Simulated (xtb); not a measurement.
**C2H8AsBO (SMILES CCOB[AsH2]) at GFN1-xTB**

Aim: the vertical singlet–triplet gap of C2H8AsBO at GFN1-xTB, from 2 runs. 

Program for the calculation: xtb 6.7.1.

16 further runs of the same task are left out: 16 set aside as unsound or not needed.

### 1 The molecule

The species is C2H8AsBO (13 atoms), meant as a singlet with charge 0. SMILES: `CCOB[AsH2]`. The shape comes from GFN2-xTB, which is rough for such elements, and wasn't checked as a minimum. This is one conformer, not always the lowest.

Bond lengths: C1–C2 1.524 Å, C2–O3 1.412 Å, O3–B4 1.324 Å, B4–As5 2.023 Å, C1–H6 1.087 Å, C1–H7 1.088 Å, C1–H8 1.088 Å, C2–H9 1.096 Å, C2–H10 1.098 Å, B4–H11 1.187 Å, As5–H12 1.505 Å, As5–H13 1.499 Å. Some angles: C1–C2–O3 110.1°, C2–O3–B4 125.7°, O3–B4–As5 115.1°, C1–C2–H9 110.1°, C1–C2–H10 110.3°, O3–C2–H9 107.2°, O3–C2–H10 110.0°, C2–C1–H6 109.9°, C2–C1–H7 110.1°, C2–C1–H8 110.0°.

### 2 Energy and gradient at GFN1-xTB

Contents of xtb.inp:

```
$chrg 0
$spin 0
$end
```

Contents of mol.xyz:

```xyz
13

C     -0.93940    -0.74937     1.73304
C     -1.07847     0.14541     0.50726
O      0.19068     0.39546    -0.05895
B      0.61993    -0.06384    -1.22446
As     2.54256     0.38234    -1.66876
H     -1.91235    -0.90255     2.19234
H     -0.52596    -1.71458     1.44662
H     -0.27260    -0.28729     2.45785
H     -1.50202     1.11511     0.79390
H     -1.73544    -0.32524    -0.23605
H     -0.07455    -0.72889    -1.92046
H      2.19674     0.99885    -2.99735
H      2.49087     1.73459    -1.02499
```

Run with:

```bash
$ xtb mol.xyz --input xtb.inp --gfn 1 --json --grad > mol.out
```

The log of the run:

```text
* xtb version 6.7.1
[...]
          :  # basis functions                  42          :
[...]
          :  # electrons                        30          :
[...]
          :  Hamiltonian                  GFN1-xTB          :
[...]
          :  net charge                          0          :
          :  unpaired electrons                  0          :
[...]
   *** convergence criteria satisfied after 10 iterations ***
[...]
         ::                     SUMMARY                     ::
         :::::::::::::::::::::::::::::::::::::::::::::::::::::
         :: total energy             -17.042725741052 Eh    ::
         :: gradient norm              0.035993207739 Eh/a0 ::
         :: HOMO-LUMO gap              4.214596555139 eV    ::
         ::.................................................::
         :: SCC energy               -17.197492609120 Eh    ::
         :: -> electrostatic           0.033050467243 Eh    ::
         :: repulsion energy           0.158870936655 Eh    ::
         :: dispersion energy         -0.004104068587 Eh    ::
         :: halogen bond corr.         0.000000000000 Eh    ::
         :: add. restraining           0.000000000000 Eh    ::
         :: total charge              -0.000000000000 e     ::
         :::::::::::::::::::::::::::::::::::::::::::::::::::::
[...]
        15        2.0000           -0.3778623             -10.2822 (HOMO)
        16                         -0.2229787              -6.0676 (LUMO)
[...]
     #   Z sym  total        # sym  WBO       # sym  WBO       # sym  WBO
 ---------------------------------------------------------------------------
     1   6 C    3.996 --     2 C    1.008     6 H    0.988     7 H    0.987
                             8 H    0.986
     2   6 C    3.912 --     1 C    1.008     9 H    0.974    10 H    0.973
                             3 O    0.916
     3   8 O    2.265 --     4 B    1.246     2 C    0.916
     4   5 B    3.256 --     3 O    1.246     5 As   1.000    11 H    0.931
     5  33 As   3.026 --     4 B    1.000    13 H    0.976    12 H    0.968
     6   1 H    1.003 --     1 C    0.988
     7   1 H    1.005 --     1 C    0.987
     8   1 H    1.005 --     1 C    0.986
     9   1 H    1.016 --     2 C    0.974
    10   1 H    1.016 --     2 C    0.973
    11   1 H    0.983 --     4 B    0.931
[...]
          | TOTAL ENERGY              -17.042725741052 Eh   |
          | GRADIENT NORM               0.035993207739 Eh/α |
          | HOMO-LUMO GAP               4.214596555139 eV   |
           -------------------------------------------------
[...]
```

Standard error:

```text
normal termination of xtb
```

Run time: 0.051 s. Hardware: 1 thread of Intel Xeon Platinum 8488C (Sapphire Rapids), shared host.

### 3 The triplet, same level

Contents of struc.tmol:

```
$coord
     -1.775208721473     -1.416104066011      3.274970963021  c
     -2.038012933625      0.274785075782      0.958582473978  c
      0.360332977444      0.747311093245     -0.111399355047  o
      1.171497916439     -0.120640115796     -2.313894050559  b
      4.804742055428      0.722517886489     -3.153499367731  as
     -3.613817754428     -1.705572313781      4.142922172062  h
     -0.993920352508     -3.240086618761      2.733715606406  h
     -0.515139341573     -0.542899418344      4.644663355411  h
     -2.838406433710      2.107252498831      1.500253570340  h
     -3.279506305721     -0.614614524773     -0.446069851718  h
     -0.140879082591     -1.377402474978     -3.629143433299  h
      4.151236967010      1.887552939582     -5.664170599647  h
      4.707062112047      3.277900038515     -1.936950380480  h
$end
```

Run with:

```bash
$ xtb struc.tmol -u 2 --grad --gfn1 -P 1 > run.log
```

The log of the run:

```text
* xtb version 6.7.1
[...]
[WARNING] Please study the warnings concerning your input carefully
-1- prog_main_parseArguments: The use of '--gfn1' is discouraged, please use '--gfn 1' next time
########################################################################
[...]
          :  # basis functions                  42          :
[...]
          :  # electrons                        30          :
[...]
          :  Hamiltonian                  GFN1-xTB          :
[...]
          :  net charge                          0          :
          :  unpaired electrons                  2          :
[...]
   *** convergence criteria satisfied after 13 iterations ***
[...]
         ::                     SUMMARY                     ::
         :::::::::::::::::::::::::::::::::::::::::::::::::::::
         :: total energy             -16.875779167905 Eh    ::
         :: gradient norm              0.112689327129 Eh/a0 ::
         :: HOMO-LUMO gap              0.513990901703 eV    ::
         ::.................................................::
         :: SCC energy               -17.030546035969 Eh    ::
         :: -> electrostatic           0.037626369943 Eh    ::
         :: repulsion energy           0.158870936651 Eh    ::
         :: dispersion energy         -0.004104068587 Eh    ::
         :: halogen bond corr.         0.000000000000 Eh    ::
         :: add. restraining           0.000000000000 Eh    ::
         :: total charge              -0.000000000000 e     ::
         :::::::::::::::::::::::::::::::::::::::::::::::::::::
[...]
        16        1.0000           -0.2139166              -5.8210 (HOMO)
        17        0.0000           -0.1950277              -5.3070 (LUMO)
[...]
     #   Z sym  total        # sym  WBO       # sym  WBO       # sym  WBO
 ---------------------------------------------------------------------------
     1   6 c    3.996 --     2 c    1.004     7 h    0.987     8 h    0.986
                             6 h    0.986
     2   6 c    3.911 --     1 c    1.004     9 h    0.975    10 h    0.974
                             3 o    0.913
     3   8 o    2.202 --     4 b    1.114     2 c    0.913
     4   5 b    3.080 --     3 o    1.114     5 as   1.022    11 h    0.847
     5  33 as   3.194 --     4 b    1.022    12 h    0.976    13 h    0.963
                            11 h    0.105
     6   1 h    1.004 --     1 c    0.986
     7   1 h    1.006 --     1 c    0.987
     8   1 h    1.010 --     1 c    0.986
     9   1 h    1.019 --     2 c    0.975
    10   1 h    1.014 --     2 c    0.974
[...]
          | TOTAL ENERGY              -16.875779167905 Eh   |
          | GRADIENT NORM               0.112689327129 Eh/α |
          | HOMO-LUMO GAP               0.513990901703 eV   |
           -------------------------------------------------
[...]
```

Standard error:

```text
normal termination of xtb
```

Run time: 0.05 s. Hardware: 1 thread of Intel Xeon Platinum 8488C (Sapphire Rapids), shared host.

### 4 Results

Level: GFN1-xTB.

| quantity | value |
| --- | --- |
| singlet: total energy | -17.04273 Eh |
| singlet: dipole moment | 2.86 D |
| singlet: HOMO energy | -10.28 eV |
| singlet: LUMO energy | -6.07 eV |
| singlet: HOMO–LUMO gap | 4.21 eV |
| singlet: dispersion energy | -10.78 kJ/mol |
| singlet: largest force on an atom | 1.389 eV/Å |
| triplet: total energy | -16.87578 Eh |
| triplet: dipole moment | 0.51 D |
| triplet: HOMO energy (partly filled) | -5.82 eV |
| triplet: LUMO energy | -5.31 eV |
| triplet: dispersion energy | -10.78 kJ/mol |
| triplet: largest force on an atom | 4.180 eV/Å |
| vertical energy of the triplet above the singlet | 4.543 eV |

What this shows: The method runs without spin polarisation, so open shells lack the exchange term that lowers high spin: such gaps come out too high and can have the wrong sign. The largest force (singlet) is 1.39 eV/Å: the shape isn't a stationary point for this species at this level. At this shape the triplet lies 4.54 eV (438 kJ/mol) above the singlet.
